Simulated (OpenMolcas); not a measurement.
# GeSiH4F (SMILES F[SiH][GeH3]), step by step, part 3 of 4

OpenMolcas 26.06. The steps go on from the part before.

### 5 The energy along one coordinate at SC-NEVPT2(3,3)/ANO-R1 (sfX2C, RICD fitting, pt2 variant SC-NEVPT2) (run 4)

Input file step4.input:

```
* FGeH4Si NEVPT2
>>> EXPORT MOLCAS_PRINT=2
>>> COPY $CurrDir/step2.RasOrb $Project.RasOrb
>>> ForEach K in (1, 2, 3, 4, 5, 6, 7, 8, 9)

&GATEWAY
 Coord=$CurrDir/point$K.xyz
 Basis=ANO-R1
 Group=NoSym
 RICD

&SEWARD

&RASSCF
 FileOrb=$Project.RasOrb
 Spin=2
 Nactel=3 0 0
 Inactive=28
 Ras2=3
 OrbListing=Nothing

&CASPT2
 SC-NEVPT2
 Frozen=15
>>> EndDo
```

Started as:

```
$ export MOLCAS_MEM=1860
$ pymolcas step4.input > step4.log
```

Standard output:

```text
--- Start Module: gateway ---

                                              &GATEWAY

                       available to each process: 1.9 GB of memory, 1 thread

++    Symmetry information:
      ---------------------

                    Character Table for C1

                             E
                    a        1  x, y, xy, Rz, z, xz, Ry, yz, Rx, I
--

++    Basis set information:
      ----------------------

      Basis set label: F.ANO-R...3S2P1D.

      Electronic valence basis set:
      ------------------
      Associated Effective Charge   9.000000 au
      Associated Actual Charge      9.000000 au
      Nuclear Model: Finite nucleus - Gaussian distribution
        Gaussian exponent, Xi/bohr**(-2):  5.35469E+08

      Shell  nPrim  nBasis  Cartesian Spherical Contaminant
         s      13       3        X
         p       8       2        X
         d       4       1                 X

      Basis set label: SI.ANO-R...4S3P1D.

      Electronic valence basis set:
      ------------------
      Associated Effective Charge  14.000000 au
      Associated Actual Charge     14.000000 au
      Nuclear Model: Finite nucleus - Gaussian distribution
        Gaussian exponent, Xi/bohr**(-2):  4.34677E+08

      Shell  nPrim  nBasis  Cartesian Spherical Contaminant
         s      16       4        X
         p      11       3        X
         d       7       1                 X

      Basis set label: GE.ANO-R...5S4P3D1F.

      Electronic valence basis set:
      ------------------
      Associated Effective Charge  32.000000 au
      Associated Actual Charge     32.000000 au
      Nuclear Model: Finite nucleus - Gaussian distribution
        Gaussian exponent, Xi/bohr**(-2):  2.52356E+08

      Shell  nPrim  nBasis  Cartesian Spherical Contaminant
         s      20       5        X
         p      15       4        X
         d       9       3                 X
         f       6       1                 X

      Basis set label: H.ANO-R...2S1P.

      Electronic valence basis set:
      ------------------
      Associated Effective Charge   1.000000 au
      Associated Actual Charge      1.000000 au
      Nuclear Model: Finite nucleus - Gaussian distribution
        Gaussian exponent, Xi/bohr**(-2):  2.12482E+09

      Shell  nPrim  nBasis  Cartesian Spherical Contaminant
         s       7       2        X
         p       4       1        X
--

++    Molecular structure info:
      -------------------------

                    ************************************************
                    **** Cartesian Coordinates / bohr, angstrom ****
                    ************************************************

     Center  Label                x              y              z                     x              y              z
        1      F1              -1.574937      -3.272783       2.385953             -0.833421      -1.731882       1.262592
        2      SI2             -1.663715      -2.155233      -0.112250             -0.880400      -1.140500      -0.059400
        3      GE3              0.630791       1.726076      -0.154202              0.333800       0.913400      -0.081600
        4      H4              -0.614917      -4.079352      -1.892939             -0.325400      -2.158700      -1.001700
        5      H5               0.547454       2.768827      -2.864825              0.289700       1.465200      -1.516000
        6      H6              -0.625499       3.637156       1.631023             -0.331000       1.924700       0.863100
        7      H7               3.406609       1.370996       0.643263              1.802700       0.725500       0.340400

                    ***************************************
                    *    InterNuclear Distances / bohr    *
                    ***************************************

               1 F1            2 SI2           3 GE3           4 H4            5 H5            6 H6
    1 F1       0.000000
    2 SI2      2.738214        0.000000
    3 GE3      6.025463        4.508999        0.000000
    4 H4       4.458824        2.823662        6.186920        0.000000
    5 H5       8.281078        6.059067        2.905469        7.013788        0.000000
    6 H6       7.015597        6.137480        2.901296        8.483095        4.726781        0.000000
    7 H7       7.029755        6.221999        2.909845        7.232654        4.736600        4.729593

               7 H7
    7 H7       0.000000

                    *******************************************
                    *    InterNuclear Distances / angstrom    *
                    *******************************************

               1 F1            2 SI2           3 GE3           4 H4            5 H5            6 H6
    1 F1       0.000000
    2 SI2      1.449001        0.000000
    3 GE3      3.188538        2.386059        0.000000
    4 H4       2.359508        1.494217        3.273977        0.000000
    5 H5       4.382158        3.206320        1.537508        3.711537        0.000000
    6 H6       3.712494        3.247814        1.535300        4.489061        2.501305        0.000000
    7 H7       3.719986        3.292540        1.539824        3.827356        2.506501        2.502793

               7 H7
    7 H7       0.000000

[... 138 lines left out ...]
                                         RASSCF iterations: Energy and convergence statistics
[... 23 lines left out ...]
      conf/sym  111     Coeff  Weight
[... 24 lines left out ...]
      Final state energy(ies):
[... 116 lines left out ...]
      Spin density orbitals for root   1 are written to the SPDORB.1 file
[... 93 lines left out ...]
      Reference energy:       -2488.5840164382
[... 16 lines left out ...]
      Total energy:           -2489.3252624737
[... 297 lines left out ...]
      Convergence after 24 iterations
[... 16 lines left out ...]
      Natural orbitals and occupation numbers for root  1
[... 23 lines left out ...]
::    RASSCF root number  1 Total energy:  -2488.60803291
[... 124 lines left out ...]
 ###    WARNING: User changed nr of frozen orbitals.                         ###
[... 84 lines left out ...]
      Total energy:           -2489.3474372458
[... 15 lines left out ...]
      Reference weight:           0.86845
[... 303 lines left out ...]
      Note: transformation to natural orbitals
[... 12 lines left out ...]
      *                                                    Final results                                                     *
[... 20 lines left out ...]
      Von Neumann Entropy (Root   1) =  0.58181
[... 169 lines left out ...]
      Imaginary shift                            0.00
[... 40 lines left out ...]
      Reference weight:           0.86599
[... 27 lines left out ...]
::    SC-NEVPT2 Root  1     Total energy:  -2489.33426866
[... 292 lines left out ...]
      printout of CI-coefficients larger than  0.05 for root  1
[... 12 lines left out ...]
++    Final optimization conditions:
[... 46 lines left out ...]
      Dipole Moment (debye):
[... 158 lines left out ...]
 Compute H0 matrices for state    1
[... 29 lines left out ...]
  FINAL SC-NEVPT2 RESULT:
[... 223 lines left out ...]
      Nuclear repulsion energy =  223.05685597
[... 90 lines left out ...]
      energy=   -2488.510077
[... 16 lines left out ...]
      RASSCF energy for state  1                  -2488.51007740
[... 124 lines left out ...]
      Natural orbitals for root   1 are written to the RASORB.1 file
[... 92 lines left out ...]
  FINAL PC-NEVPT2 RESULT:
[... 15 lines left out ...]
      Reference energy:       -2488.5100773952
[... 289 lines left out ...]
                                         RASSCF iterations: Energy and convergence statistics
[... 23 lines left out ...]
      conf/sym  111     Coeff  Weight
[... 27 lines left out ...]
      Final state energy(ies):
[... 114 lines left out ...]
      Spin density orbitals for root   1 are written to the SPDORB.1 file
[... 93 lines left out ...]
      Reference energy:       -2488.4652276331
[... 16 lines left out ...]
      Total energy:           -2489.1745598202
[... 297 lines left out ...]
      Convergence after 38 iterations
[... 16 lines left out ...]
      Natural orbitals and occupation numbers for root  1
[... 23 lines left out ...]
::    RASSCF root number  1 Total energy:  -2488.44787185
[... 124 lines left out ...]
 ###    WARNING: User changed nr of frozen orbitals.                         ###
[... 84 lines left out ...]
      Total energy:           -2489.1391235997
[... 15 lines left out ...]
      Reference weight:           0.87427
[... 303 lines left out ...]
      Note: transformation to natural orbitals
[... 12 lines left out ...]
      *                                                    Final results                                                     *
[... 20 lines left out ...]
      Von Neumann Entropy (Root   1) =  0.81015
[... 169 lines left out ...]
      Imaginary shift                            0.00
[... 40 lines left out ...]
      Reference weight:           0.87477
[... 27 lines left out ...]
::    SC-NEVPT2 Root  1     Total energy:  -2489.13789835
[... 292 lines left out ...]
      printout of CI-coefficients larger than  0.05 for root  1
[... 12 lines left out ...]
++    Final optimization conditions:
[... 46 lines left out ...]
      Dipole Moment (debye):
[... 41 lines left out ...]
      Total       -0.0001   0.1135   0.1275  -0.0597  -0.0663  -0.0508  -0.0641
--

      Natural Bond Order analysis for root number:  1

++    Natural Bond Order analysis
      ---------------------------
      Based on LoProp computed density
      -------------------------------------------------------------------------------------
      Atom A       Atom B       Bond Order | Atom A       Atom B       Bond Order
        SI2          GE3            0.776  |   SI2          H4             0.810
      -------------------------------------------------------------------------------------
      NBO located      3.173 electrons involved in    2 bonds.
      NBO located      1.000 non-bonded electrons on atom F1
      NBO located      1.001 non-bonded electrons on atom F1
      NBO located      1.004 non-bonded electrons on atom SI2
      NBO located      0.994 non-bonded electrons on atom SI2
      NBO located      1.000 non-bonded electrons on atom SI2
      NBO located      1.000 non-bonded electrons on atom SI2
      NBO located      1.000 non-bonded electrons on atom SI2
      NBO located      0.986 non-bonded electrons on atom GE3
      NBO located      1.004 non-bonded electrons on atom GE3
      NBO located      1.004 non-bonded electrons on atom GE3
      NBO located      0.998 non-bonded electrons on atom GE3
      NBO located      0.999 non-bonded electrons on atom GE3
      NBO located      0.999 non-bonded electrons on atom GE3
      NBO located      0.999 non-bonded electrons on atom GE3
      NBO located      1.001 non-bonded electrons on atom GE3
      NBO located      1.000 non-bonded electrons on atom GE3
      NBO located      1.000 non-bonded electrons on atom GE3
      NBO located      1.000 non-bonded electrons on atom GE3
      NBO located      1.000 non-bonded electrons on atom GE3
      NBO located      1.000 non-bonded electrons on atom GE3
      NBO located      1.000 non-bonded electrons on atom GE3
      The remaining    7.122 electrons are to be considered as diffuse
--

--

      Average orbitals are written to the RASORB file
      Natural orbitals for root   1 are written to the RASORB.1 file
      Spin density orbitals for root   1 are written to the SPDORB.1 file

--- Stop Module: rasscf /rc=_RC_ALL_IS_WELL_ ---
--- Module rasscf spent 10 seconds ---

--- Start Module: caspt2 ---

                                              &CASPT2

                       available to each process: 1.9 GB of memory, 1 thread

 ###############################################################################
 ###    WARNING: User changed nr of frozen orbitals.                         ###
 ###############################################################################

++    Wave function specifications:
      -----------------------------

      Number of closed shell electrons          26
      Number of electrons in active shells       3
      Max number of holes in RAS1 space          0
      Max number of electrons in RAS3 space      0
      Number of inactive orbitals               13
      Number of active orbitals                  3
      Number of secondary orbitals              60
      Spin quantum number                      0.5
      State symmetry                             1
      Number of CSFs                             8
      Number of CASSCF root(s) available         1
      NEVPT2 state passed to geometry opt.       1
      A file JOBMIX will be created
      This is a CASSCF or RASSCF reference function
--

++    Orbital specifications:
      -----------------------

      Symmetry species                           1
                                                 a
      Frozen orbitals                           15
      Inactive orbitals                         13
      Active orbitals                            3
      Secondary orbitals                        60
      Deleted orbitals                           0
      Number of basis functions                 91
--

++    NEVPT2 specifications:
      ----------------------

      Type of calculation                        SS-NEVPT2
      Internal contraction for energies          partially and strongly contracted
                                                 (PC-NEVPT2 and SC-NEVPT2)
      Denominator threshold for SC-NEVPT2        1.00E-09
      Fock operator                              state-specific
      0th-order Hamiltonian                      DYALL
      IPEA shift                                 0.00
      Real shift                                 0.00
      Imaginary shift                            0.00
      The input orbitals will be transformed to quasi-canonical
--

--------------------------------------------------------------------------------
 Estimated memory requirements:
  POLY3 :                   250248
  RHS:                      606164
  SIGMA :                   583060
  PRPCTL:                        0
 Available workspace:    232485276

++ NEVPT2 computation for group   1

********************************************************************************
 Multi-State initialization phase begins for group   1
--------------------------------------------------------------------------------
********************************************************************************
 Compute H0 matrices for state    1
--------------------------------------------------------------------------------
--------------------------------------------------------------------------------
 H0 matrices have been computed.

********************************************************************************
  NEVPT2 EQUATION SOLUTION
--------------------------------------------------------------------------------

  Total nr of NEVPT2 parameters:
   Before reduction:      508491
   After  reduction:      499854

 Variance of |WF0>:       6.0991559643
-----------------------------------------------------------------------------------------------------------------------------

  FINAL PC-NEVPT2 RESULT:

      Reference energy:       -2488.4484101548
      E2 (Non-variational):      -0.6889014795
      E2 (Variational):          -0.6889014795
      Total energy:           -2489.1373116343
      Residual norm:              0.0000000000
      Reference weight:           0.87488

      Contributions to the PC-NEVPT2 correlation energy
      Active & Virtual Only:         -0.0067202801
      One Inactive Excited:          -0.0654415143
      Two Inactive Excited:          -0.6167396851

  FINAL SC-NEVPT2 RESULT:

      Reference energy:       -2488.4484101548
      E2 (Non-variational):      -0.6888823021
      E2 (Variational):          -0.6888823021
      Total energy:           -2489.1372924569
      Residual norm:              0.0000000000
      Reference weight:           0.87491

      Contributions to the SC-NEVPT2 correlation energy
      Active & Virtual only:         -0.0067203139
      One Inactive Excited:          -0.0654229452
      Two Inactive Excited:          -0.6167390430

   (Skip denominator check etc. with SC-NEVPT2 wavefunction)

   (Skipping property calculation,
    use PROP keyword to activate)
--

  Total SC-NEVPT2 energies:
::    SC-NEVPT2 Root  1     Total energy:  -2489.13729246

  A NEW JOBIPH FILE NAMED 'JOBMIX' IS PREPARED.
********************************************************************************
--- Stop Module: caspt2 /rc=_RC_ALL_IS_WELL_ ---
--- Module caspt2 spent 1 second ---

>>> END FOREACH

.##################.
.# Happy landing! #.
.##################.

    Timing: Wall=207.07 User=193.72 System=12.33
```

It took 3.5 min on 1 thread of Intel Xeon Platinum 8259CL at 2.50GHz (Skylake/Cascade Lake), shared host; peak memory 0.16 GiB.

The scan, from its lowest point:

```csv
Si2–F1 (Å),energy (kJ/mol)
1.449,55.9
1.610,0.0
1.771,32.3
2.013,142.0
2.335,300.1
2.737,451.6
3.220,544.8
3.864,547.9
4.830,549.4
```

(Part 3 of 4 ends here.)
